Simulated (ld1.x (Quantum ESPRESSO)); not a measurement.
# An ultrasoft potential for iron, from input to tests

Aim: build the potential from the settings below, then test how well it stands in for the atom: other configurations, scattering, ghost states and the plane-wave cutoff that it needs.

Method: ld1.x (Quantum ESPRESSO) 7.5, PBE, scalar-relativistic.

### Step 1. The atom and the settings

The settings as typed:

* element: iron (Fe, Z = 26)
* type: ultrasoft
* frozen core: [Ne]
* valence charge: 16
* reference configuration: 3s2 3p6 3d6 4s2 4p0
* partial waves: 3s (bound): rcut 1.60, rcutus 1.70 bohr; 4s (bound): rcut 1.60, rcutus 1.70 bohr; 3p (bound): rcut 1.55, rcutus 1.85 bohr; 4p (bound, empty): rcut 1.55, rcutus 1.85 bohr; 3d (bound): rcut 1.50, rcutus 2.05 bohr; 3d channel at 3.4 Ry: rcut 1.50, rcutus 2.05 bohr
* local potential: all-electron potential smoothed inside 1.55 bohr (lloc = -1)
* core correction: Bessel-smoothed model core, default radius (core density twice the valence density)
* augmentation charge: PSQ, inside the norm-conserving radii

An earlier all-electron run gives the scale for the radii.

All-electron outer shells of the reference configuration (PBE, scalar-relativistic, ld1.x):

```json
{"shell": "2s", "level (eV)": "-819.73", "outermost node (bohr)": "0.08", "outermost maximum (bohr)": "0.22"}
{"shell": "2p", "level (eV)": "-698.45", "outermost node (bohr)": "–", "outermost maximum (bohr)": "0.18"}
{"shell": "3s", "level (eV)": "-94.02", "outermost node (bohr)": "0.33", "outermost maximum (bohr)": "0.70"}
{"shell": "3p", "level (eV)": "-60.04", "outermost node (bohr)": "0.30", "outermost maximum (bohr)": "0.72"}
{"shell": "3d", "level (eV)": "-7.50", "outermost node (bohr)": "–", "outermost maximum (bohr)": "0.71"}
{"shell": "4s", "level (eV)": "-5.29", "outermost node (bohr)": "1.00", "outermost maximum (bohr)": "2.41"}
{"shell": "4p", "level (eV)": "-1.33", "outermost node (bohr)": "1.10", "outermost maximum (bohr)": "3.33"}
```

### Step 2. The generation run

File Fe.in:

```
 &input
   title='Fe', zed=26., rel=1, dft='PBE', iswitch=3,
   config='[Ar] 3d6 4s2 4p0',
   nld=3, rlderiv=2.25, eminld=-9.0, emaxld=5.0, deld=0.04
 /
 &inputp
   pseudotype=3, tm=.true., lloc=-1, rcloc=1.55,
   nlcc=.true., new_core_ps=.true.,
   which_augfun='PSQ', rmatch_augfun_nc=.true.,
   file_pseudopw='Fe.UPF', file_wfcaegen='ae.wfc', file_wfcncgen='nc.wfc', file_beta='beta', file_chi='chi', file_wfcusgen='us.wfc'
 /
6
3S  1  0   2.00   0.00  1.60  1.70  0.0
4S  2  0   2.00   0.00  1.60  1.70  0.0
3P  2  1   6.00   0.00  1.55  1.85  0.0
4P  3  1   0.00   0.00  1.55  1.85  0.0
3D  3  2   6.00   0.00  1.50  2.05  0.0
3D  3  2   0.00   3.40  1.50  2.05  0.0
 &test
   configts(1)='3s2 3p6 3d6 4s2 4p0'
 /
```

Command:

```bash
$ ld1.x < Fe.in > Fe.out
```

The output, Fe.out (without the banner and most projector matrices):

```text
     Program LD1 v.7.5
     --------------------------- All-electron run ----------------------------

     Fe
     scalar relativistic calculation

     atomic number is 26.00
     dft =PBE   lsd =0 sic =0 latt =0  beta=0.20 tr2=1.0E-14
     Exchange-correlation= PBE
                           (   1   4   3   4   0   0   0)
     mesh =1191 r(mesh) = 101.18024 a.u. xmin = -7.00 dx = 0.01250
     1 Ry =  13.60569312 eV, c = 137.03599908

     n l     nl                  e(Ry)          e(Ha)          e(eV)
     1 0     1S 1( 2.00)      -514.4115      -257.2057     -6998.9247
     2 0     2S 1( 2.00)       -60.2488       -30.1244      -819.7264
     2 1     2P 1( 6.00)       -51.3354       -25.6677      -698.4539
     3 0     3S 1( 2.00)        -6.9102        -3.4551       -94.0175
     3 1     3P 1( 6.00)        -4.4131        -2.2065       -60.0427
     3 2     3D 1( 6.00)        -0.5516        -0.2758        -7.5048
     4 0     4S 1( 2.00)        -0.3889        -0.1945        -5.2918
     4 1     4P 1( 0.00)        -0.0974        -0.0487        -1.3253

     final scf error:  5.6E-15 reached in  30 iterations

     Etot =   -2544.902313 Ry,   -1272.451157 Ha,  -34625.159902 eV

     Ekin =    2575.339029 Ry,    1287.669514 Ha,   35039.272513 eV
     Encl =   -6085.383349 Ry,   -3042.691675 Ha,  -82795.858387 eV
     Eh   =    1076.231767 Ry,     538.115884 Ha,   14642.879154 eV
     Exc  =    -111.089760 Ry,     -55.544880 Ha,   -1511.453182 eV

     normalization and overlap integrals

     s(1S/1S) =  1.000000  <r> =   0.0585  <r2> =    0.0046  r(max) =   0.0385
     s(2S/2S) =  1.000000  <r> =   0.2669  <r2> =    0.0841  r(max) =   0.2213
     s(2P/2P) =  1.000000  <r> =   0.2355  <r2> =    0.0682  r(max) =   0.1790
     s(3S/3S) =  1.000000  <r> =   0.8106  <r2> =    0.7587  r(max) =   0.6990
     s(3P/3P) =  1.000000  <r> =   0.8577  <r2> =    0.8683  r(max) =   0.7167
     s(3D/3D) =  1.000000  <r> =   1.1409  <r2> =    1.7649  r(max) =   0.7078
     s(4S/4S) =  1.000000  <r> =   2.9886  <r2> =   10.4166  r(max) =   2.4095
     s(4P/4P) =  1.000000  <r> =   4.4716  <r2> =   24.1571  r(max) =   3.3348

     ------------------------ End of All-electron run ------------------------

     --------------------- Generating US pseudopotential ---------------------

      Generating local potential from pseudized AE potential:
      Matching radius rcloc =   1.5500

      Local pseudo, rcloc= 1.556 Estimated cut-off energy=    10.26 Ry

      Computing core charge for nlcc:

       r > 0.39 : true rho core
      Core charge pseudized with two Bessel functions
      Integrated core pseudo-charge :   7.05
      Wfc-us  3S rcutus= 1.719  Estimated cut-off energy=    19.37 Ry
      Wfc-us  4S rcutus= 1.719  Estimated cut-off energy=    39.93 Ry
      Wfc-us  3P rcutus= 1.853  Estimated cut-off energy=    25.57 Ry
      Wfc-us  4P rcutus= 1.853  Estimated cut-off energy=    19.62 Ry
      Wfc-us  3D rcutus= 2.048  Estimated cut-off energy=    28.08 Ry
      Wfc-us  3D rcutus= 2.048  Estimated cut-off energy=    27.03 Ry

     Q pseudized with Bessel functions
     Expected ecutrho=     177.7398 due to l1=  2   l2=  2

     ------------------- End of pseudopotential generation -------------------

     [... the all-electron block is printed once more ...]


     Computing logarithmic derivative in   2.24942
     Computing logarithmic derivative in   2.24942
     Computing the partial wave expansion
     R is outside the sphere for l=    0 j= 0.00
     R is outside the sphere for l=    0 j= 0.00
     R is outside the sphere for l=    1 j= 0.00
     R is outside the sphere for l=    1 j= 0.00
     R is outside the sphere for l=    2 j= 0.00
     R is outside the sphere for l=    2 j= 0.00

     ---------------------- Testing the pseudopotential ----------------------

     Fe
     scalar relativistic calculation

     atomic number is 26.00   valence charge is 16.00
     dft =PBE   lsd =0 sic =0 latt =0  beta=0.20 tr2=1.0E-14
     mesh =1191 r(mesh) = 101.18024 xmin = -7.00 dx = 0.01250

     n l     nl             e AE (Ry)        e PS (Ry)    De AE-PS (Ry)
     1 0     3S   1( 2.00)       -6.91016       -6.91013       -0.00003
     2 1     3P   1( 6.00)       -4.41305       -4.41303       -0.00003
     3 2     3D   1( 6.00)       -0.55159       -0.55157       -0.00001
     2 0     4S   1( 2.00)       -0.38894       -0.38893       -0.00001
     3 1     4P   1( 0.00)       -0.09741       -0.09741       -0.00000

     eps = 1.0E-15  iter =  6

     Etot =   -2544.902313 Ry,   -1272.451157 Ha,  -34625.159902 eV
     Etotps =  -288.971258 Ry,    -144.485629 Ha,   -3931.654264 eV

     Ekin =      31.066682 Ry,      15.533341 Ha,     422.683740 eV
     Encl =    -503.567684 Ry,    -251.783842 Ha,   -6851.387381 eV
     Ehrt =     215.600955 Ry,     107.800478 Ha,    2933.400434 eV
     Ecxc =     -66.485118 Ry,     -33.242559 Ha,    -904.576115 eV
     (Ecc =     -35.670742 Ry,     -17.835371 Ha,    -485.325165 eV)
     Epseu=      34.413907 Ry,      17.206954 Ha,     468.225059 eV

     ---------------------- End of pseudopotential test ----------------------
```

Run time: 1.5 s. Hardware: 1 thread of Neoverse-V2, shared host. (Generation and the later configuration tests together.)

All-electron and pseudo partial waves u(r) = r·R(r), from the program's wave files:

| r (bohr) | 3s AE | 3s PS |
| --- | --- | --- |
| 0.103 | -0.2827 | 0.2036 |
| 0.205 | -0.6348 | 0.3942 |
| 0.308 | -0.1263 | 0.5652 |
| 0.410 | 0.5102 | 0.7049 |
| 0.513 | 0.9679 | 0.8099 |
| 0.615 | 1.1925 | 0.8748 |
| 0.718 | 1.2398 | 0.9007 |
| 0.820 | 1.1753 | 0.8894 |
| 0.923 | 1.0521 | 0.8458 |
| 1.025 | 0.9087 | 0.7775 |
| 1.128 | 0.7637 | 0.6914 |
| 1.230 | 0.6311 | 0.5972 |
| 1.332 | 0.5146 | 0.5020 |
| 1.435 | 0.4143 | 0.4112 |
| 1.538 | 0.3309 | 0.3306 |
| 1.640 | 0.2632 | 0.2632 |
| 1.743 | 0.2078 | 0.2078 |
| 1.845 | 0.1638 | 0.1638 |
| 1.948 | 0.1283 | 0.1283 |
| 2.050 | 0.1005 | 0.1005 |
| 2.153 | 0.0784 | 0.0784 |
| 2.255 | 0.0612 | 0.0612 |
| 2.358 | 0.0475 | 0.0475 |
| 2.460 | 0.0370 | 0.0370 |
| 2.562 | 0.0287 | 0.0287 |
| 2.665 | 0.0222 | 0.0222 |

### Step 3. Configuration tests

File Fe.test.in:

```
 &input
   title='Fe', zed=26., rel=1, dft='PBE', iswitch=2,
   config='[Ar] 3d6 4s2 4p0'
 /
 &test
   file_pseudo='Fe.UPF', nconf=8,
   configts(1)='3s2 3p6 3d6 4s2 4p0',
   configts(2)='3s2 3p6 3d6 4s1 4p0',
   configts(3)='3s2 3p6 3d6 4s0 4p0',
   configts(4)='3s2 3p6 3d5 4s0 4p0',
   configts(5)='3s2 3p6 3d6 4s1 4p1',
   configts(6)='3s2 3p6 3d6 4s1.5 4p0',
   configts(7)='3s2 3p6 3d6 4s0 4p2',
   configts(8)='3s2 3p6 3d6 4s0 4p1'
 /
```

Command:

```bash
$ ld1.x < Fe.test.in > Fe.test.out
```

Fe.test.out, the pseudopotential blocks, each with the warnings that came before it:

```text
     ---------------------- Testing the pseudopotential ----------------------

     Fe
     scalar relativistic calculation

     atomic number is 26.00   valence charge is 16.00
     dft =PBE   lsd =0 sic =0 latt =0  beta=0.20 tr2=1.0E-14
     mesh =1191 r(mesh) = 101.18024 xmin = -7.00 dx = 0.01250

     n l     nl             e AE (Ry)        e PS (Ry)    De AE-PS (Ry)
     1 0     3S   1( 2.00)       -6.91016       -6.91013       -0.00003
     2 1     3P   1( 6.00)       -4.41305       -4.41303       -0.00003
     3 2     3D   1( 6.00)       -0.55159       -0.55157       -0.00001
     2 0     4S   1( 2.00)       -0.38894       -0.38893       -0.00001
     3 1     4P   1( 0.00)       -0.09741       -0.09741       -0.00000

     eps = 1.0E-15  iter =  6

     Etot =   -2544.902313 Ry,   -1272.451157 Ha,  -34625.159902 eV
     Etotps =  -288.971258 Ry,    -144.485629 Ha,   -3931.654264 eV

     Ekin =      31.066682 Ry,      15.533341 Ha,     422.683740 eV
     Encl =    -503.567684 Ry,    -251.783842 Ha,   -6851.387381 eV
     Ehrt =     215.600955 Ry,     107.800478 Ha,    2933.400434 eV
     Ecxc =     -66.485118 Ry,     -33.242559 Ha,    -904.576115 eV
     (Ecc =     -35.670742 Ry,     -17.835371 Ha,    -485.325165 eV)
     Epseu=      34.413907 Ry,      17.206954 Ha,     468.225059 eV

     ---------------------- End of pseudopotential test ----------------------

     ---------------------- Testing the pseudopotential ----------------------

     Fe
     [...]
     n l     nl             e AE (Ry)        e PS (Ry)    De AE-PS (Ry)
     1 0     3S   1( 2.00)       -7.53679       -7.54519        0.00840  !
     2 1     3P   1( 6.00)       -5.04068       -5.04603        0.00535  !
     3 2     3D   1( 6.00)       -1.17273       -1.17471        0.00198
     2 0     4S   1( 1.00)       -0.90612       -0.90795        0.00182
     3 1     4P   1( 0.00)       -0.53939       -0.53840       -0.00099

     eps = 2.0E-15  iter = 17

     Etot =   -2544.260749 Ry,   -1272.130374 Ha,  -34616.430970 eV
     Etotps =  -288.329045 Ry,    -144.164522 Ha,   -3922.916504 eV
     dEtot_ae =       0.641565 Ry
     dEtot_ps =       0.642213 Ry,   Delta E=      -0.000649 Ry

     [...]
     ---------------------- End of pseudopotential test ----------------------

     Warning: n=3, l=1 expected 1 nodes, found 0
     ---------------------- Testing the pseudopotential ----------------------

     Fe
     [...]
     n l     nl             e AE (Ry)        e PS (Ry)    De AE-PS (Ry)
     1 0     3S   1( 2.00)       -8.26651       -8.29803        0.03151  !
     2 1     3P   1( 6.00)       -5.77068       -5.79295        0.02227  !
     3 2     3D   1( 6.00)       -1.89018       -1.90205        0.01187  !
     2 0     4S   1( 0.00)       -1.48462       -1.49575        0.01113  !
     3 1     4P   1( 0.00)       -1.05088       -1.05088        0.00000

     eps = 2.3E-15  iter =  7

     Etot =   -2543.069838 Ry,   -1271.534919 Ha,  -34600.227810 eV
     Etotps =  -287.132576 Ry,    -143.566288 Ha,   -3906.637714 eV
     dEtot_ae =       1.832475 Ry
     dEtot_ps =       1.838683 Ry,   Delta E=      -0.006208 Ry

     [...]
     ---------------------- End of pseudopotential test ----------------------

     Warning: n=1, l=0 expected 0 nodes, found 1
     ---------------------- Testing the pseudopotential ----------------------

     Fe
     [...]
     n l     nl             e AE (Ry)        e PS (Ry)    De AE-PS (Ry)
     1 0     3S   1( 2.00)       -9.64074       -9.69808        0.05735  !
     2 1     3P   1( 6.00)       -7.12652       -7.16859        0.04208  !
     3 2     3D   1( 5.00)       -3.17627       -3.20106        0.02479  !
     2 0     4S   1( 0.00)       -2.30054       -2.34461        0.04407  !
     3 1     4P   1( 0.00)       -1.77381       -1.77381        0.00000

     eps = 1.3E-15  iter = 10

     Etot =   -2540.554477 Ry,   -1270.277238 Ha,  -34566.004573 eV
     Etotps =  -284.599218 Ry,    -142.299609 Ha,   -3872.169626 eV
     dEtot_ae =       4.347837 Ry
     dEtot_ps =       4.372040 Ry,   Delta E=      -0.024204 Ry

     [...]
     ---------------------- End of pseudopotential test ----------------------

     ---------------------- Testing the pseudopotential ----------------------

     Fe
     [...]
     n l     nl             e AE (Ry)        e PS (Ry)    De AE-PS (Ry)
     1 0     3S   1( 2.00)       -7.03813       -7.04932        0.01118  !
     2 1     3P   1( 6.00)       -4.54137       -4.54857        0.00720  !
     3 2     3D   1( 6.00)       -0.67538       -0.67786        0.00248
     2 0     4S   1( 1.00)       -0.46745       -0.47010        0.00265
     3 1     4P   1( 1.00)       -0.15585       -0.15523       -0.00063

     eps = 4.6E-15  iter = 14

     Etot =   -2544.600603 Ry,   -1272.300302 Ha,  -34621.054926 eV
     Etotps =  -288.668105 Ry,    -144.334052 Ha,   -3927.529648 eV
     dEtot_ae =       0.301710 Ry
     dEtot_ps =       0.303154 Ry,   Delta E=      -0.001443 Ry

     [...]
     ---------------------- End of pseudopotential test ----------------------

     ---------------------- Testing the pseudopotential ----------------------

     Fe
     [...]
     n l     nl             e AE (Ry)        e PS (Ry)    De AE-PS (Ry)
     1 0     3S   1( 2.00)       -7.20920       -7.21220        0.00300
     2 1     3P   1( 6.00)       -4.71262       -4.71441        0.00179
     3 2     3D   1( 6.00)       -0.84863       -0.84910        0.00047
     2 0     4S   1( 1.50)       -0.63870       -0.63914        0.00044
     3 1     4P   1( 0.00)       -0.30701       -0.30658       -0.00044

     eps = 4.8E-16  iter = 11

     Etot =   -2544.646255 Ry,   -1272.323128 Ha,  -34621.676053 eV
     Etotps =  -288.715096 Ry,    -144.357548 Ha,   -3928.168993 eV
     dEtot_ae =       0.256058 Ry
     dEtot_ps =       0.256163 Ry,   Delta E=      -0.000104 Ry

     [...]
     ---------------------- End of pseudopotential test ----------------------

     ---------------------- Testing the pseudopotential ----------------------

     Fe
     [...]
     n l     nl             e AE (Ry)        e PS (Ry)    De AE-PS (Ry)
     1 0     3S   1( 2.00)       -7.14954       -7.17980        0.03025  !
     2 1     3P   1( 6.00)       -4.65294       -4.67381        0.02087  !
     3 2     3D   1( 6.00)       -0.78198       -0.79153        0.00955  !
     2 0     4S   1( 0.00)       -0.53031       -0.53961        0.00929  !
     3 1     4P   1( 2.00)       -0.20297       -0.20269       -0.00028

     eps = 3.4E-15  iter = 15

     Etot =   -2544.280874 Ry,   -1272.140437 Ha,  -34616.704793 eV
     Etotps =  -288.342243 Ry,    -144.171121 Ha,   -3923.096068 eV
     dEtot_ae =       0.621439 Ry
     dEtot_ps =       0.629016 Ry,   Delta E=      -0.007577 Ry

     [...]
     ---------------------- End of pseudopotential test ----------------------

     BEWARE! Errors in PS-KS equations
     Warning: n=2, l=0 expected 1 nodes, found 2
     Warning: n=2, l=1 expected 0 nodes, found 1
     Warning: n=3, l=2 expected 0 nodes, found 1
     ---------------------- Testing the pseudopotential ----------------------

     Fe
     [...]
     n l     nl             e AE (Ry)        e PS (Ry)    De AE-PS (Ry)
     1 0     3S   1( 2.00)       -7.64621       -8.29803        0.65181  !
     2 1     3P   1( 6.00)       -5.15004       -5.79295        0.64291  !
     3 2     3D   1( 6.00)       -1.27677       -1.90205        0.62528  !
     2 0     4S   1( 0.00)       -0.97030       -1.26138        0.29109  !
     3 1     4P   1( 1.00)       -0.59405       -0.59405        0.00000

     eps = 8.8E-15  iter = 18

     Etot =   -2543.889274 Ry,   -1271.944637 Ha,  -34611.376803 eV
     Etotps =  -287.726622 Ry,    -143.863311 Ha,   -3914.720127 eV
     dEtot_ae =       1.013039 Ry
     dEtot_ps =       1.244636 Ry,   Delta E=      -0.231597 Ry

     [...]
     ---------------------- End of pseudopotential test ----------------------
```

1 test gave no usable energy difference (3s2 3p6 3d6 4s0 4p1).

Energies count from the reference configuration 3s2 3p6 3d6 4s2 4p0; the error is all-electron less pseudo. A star marks tests that logged a warning.

```tsv
valence configuration	charge	ΔE all-electron (eV)	error AE − PS (meV)
3s2 3p6 3d6 4s1 4p0	+1	8.729	-8.8
3s2 3p6 3d6 4s0 4p0 *	+2	24.932	-84
3s2 3p6 3d5 4s0 4p0 *	+3	59.155	-329
3s2 3p6 3d6 4s1 4p1	0	4.105	-20
3s2 3p6 3d6 4s1.5 4p0	+0.5	3.484	-1.4
3s2 3p6 3d6 4s0 4p2	0	8.455	-103
```

### Step 4. Logarithmic derivatives

Taken from the files of the generation run. The phase is arctan(r·u′/u) with u = r·R, unwrapped, with energies in Ry. A pole is an energy at which the radial function vanishes at the test radius. The pseudo phase is shifted by a multiple of π to meet the all-electron one at the reference energy. Levels narrower than the energy grid can be missing from the poles. Left out: s, where the overlap operator is not positive , so their phases aren't trusted. The last column is the largest difference on the grid between −1 and +1 Ry.

| channel | radius (bohr) | reference (Ry) | poles AE | poles PS | window around the reference with phases within 0.05 rad (Ry) | largest difference near zero (rad) |
| --- | --- | --- | --- | --- | --- | --- |
| p | 2.25 | -0.10 | -4.36, 4.13 | -4.36, 3.59 | below 3.7 | 0.003 |
| d | 2.25 | -0.55 | -0.30 | -0.30 | the whole range | 0.003 |

Phases (rad) along the scan:

| E (Ry) | p AE | p PS | d AE | d PS |
| --- | --- | --- | --- | --- |
| -9.00 | 1.416 | 1.416 | 1.424 | 1.424 |
| -8.52 | 1.411 | 1.411 | 1.420 | 1.420 |
| -8.04 | 1.405 | 1.406 | 1.416 | 1.416 |
| -7.56 | 1.399 | 1.400 | 1.411 | 1.411 |
| -7.08 | 1.392 | 1.393 | 1.406 | 1.406 |
| -6.60 | 1.384 | 1.385 | 1.400 | 1.400 |
| -6.12 | 1.374 | 1.375 | 1.394 | 1.393 |
| -5.64 | 1.361 | 1.362 | 1.387 | 1.386 |
| -5.16 | 1.340 | 1.341 | 1.378 | 1.378 |
| -4.68 | 1.267 | 1.268 | 1.369 | 1.368 |
| -4.20 | -1.716 | -1.716 | 1.358 | 1.357 |
| -3.72 | -1.783 | -1.782 | 1.345 | 1.344 |
| -3.24 | -1.812 | -1.812 | 1.328 | 1.327 |
| -2.76 | -1.840 | -1.839 | 1.307 | 1.306 |
| -2.28 | -1.872 | -1.871 | 1.278 | 1.277 |
| -1.80 | -1.913 | -1.912 | 1.232 | 1.231 |
| -1.32 | -1.969 | -1.969 | 1.141 | 1.139 |
| -0.84 | -2.055 | -2.054 | 0.713 | 0.710 |
| -0.36 | -2.200 | -2.200 | -1.512 | -1.513 |
| 0.12 | -2.485 | -2.485 | -1.775 | -1.777 |
| 0.60 | -3.081 | -3.079 | -1.893 | -1.895 |
| 1.08 | -3.819 | -3.816 | -2.018 | -2.020 |
| 1.56 | -4.230 | -4.229 | -2.213 | -2.217 |
| 2.04 | -4.428 | -4.430 | -2.611 | -2.617 |
| 2.52 | -4.538 | -4.546 | -3.378 | -3.382 |
| 3.00 | -4.609 | -4.625 | -4.024 | -4.025 |
| 3.48 | -4.660 | -4.695 | -4.324 | -4.324 |
| 3.96 | -4.700 | -4.789 | -4.474 | -4.474 |
| 4.44 | -4.734 | -5.292 | -4.563 | -4.563 |
| 4.92 | -4.764 | -7.630 | -4.623 | -4.624 |

### Step 5. Plane-wave convergence, by spherical Bessel functions

A separate test, outside the generator: the pseudo-atom's Hamiltonian at the reference potential is diagonalised in spherical Bessel functions j_l(qr) that vanish at 20 bohr, with q² up to the cutoff.

No cutoffs are read. The overlap operator is not positive in s (lowest eigenvalue -0.587), so the test is not defined there. The ghost test is not conclusive.

### Step 6. Results

| quantity | value |
| --- | --- |
| cutoffs | not determined |
| bound ghosts | not determined |
| largest test error (AE − PS) | -329 meV, for 3s2 3p6 3d5 4s0 4p0 (one of 3 tests with a warning) (1 test unsolved) |
| largest phase difference near zero energy, channels read | 0.003 rad |
| lowest eigenvalue of the overlap (Bessel basis) | -0.587 (s) |
| density cutoff estimated by the generator | 178 Ry |

The overlap operator is not positive definite in s, so a plane-wave run would break down once the basis is large enough. The worst unpolarised test, 3s2 3p6 3d5 4s0 4p0, is off by 329 meV on 59.2 eV; by total energies transferability rates as poor. That test lies far up in energy; among those under 40 eV, nearer to bonding, the largest error is 103 meV. Of the tests 1 gave no usable energy difference, which is a warning in itself. No cutoffs are read. Ghosts could not be judged. Near zero energy the phases of the channels with partial waves that could be evaluated agree within 0.003 rad. All of this concerns the isolated atom, not yet a solid.
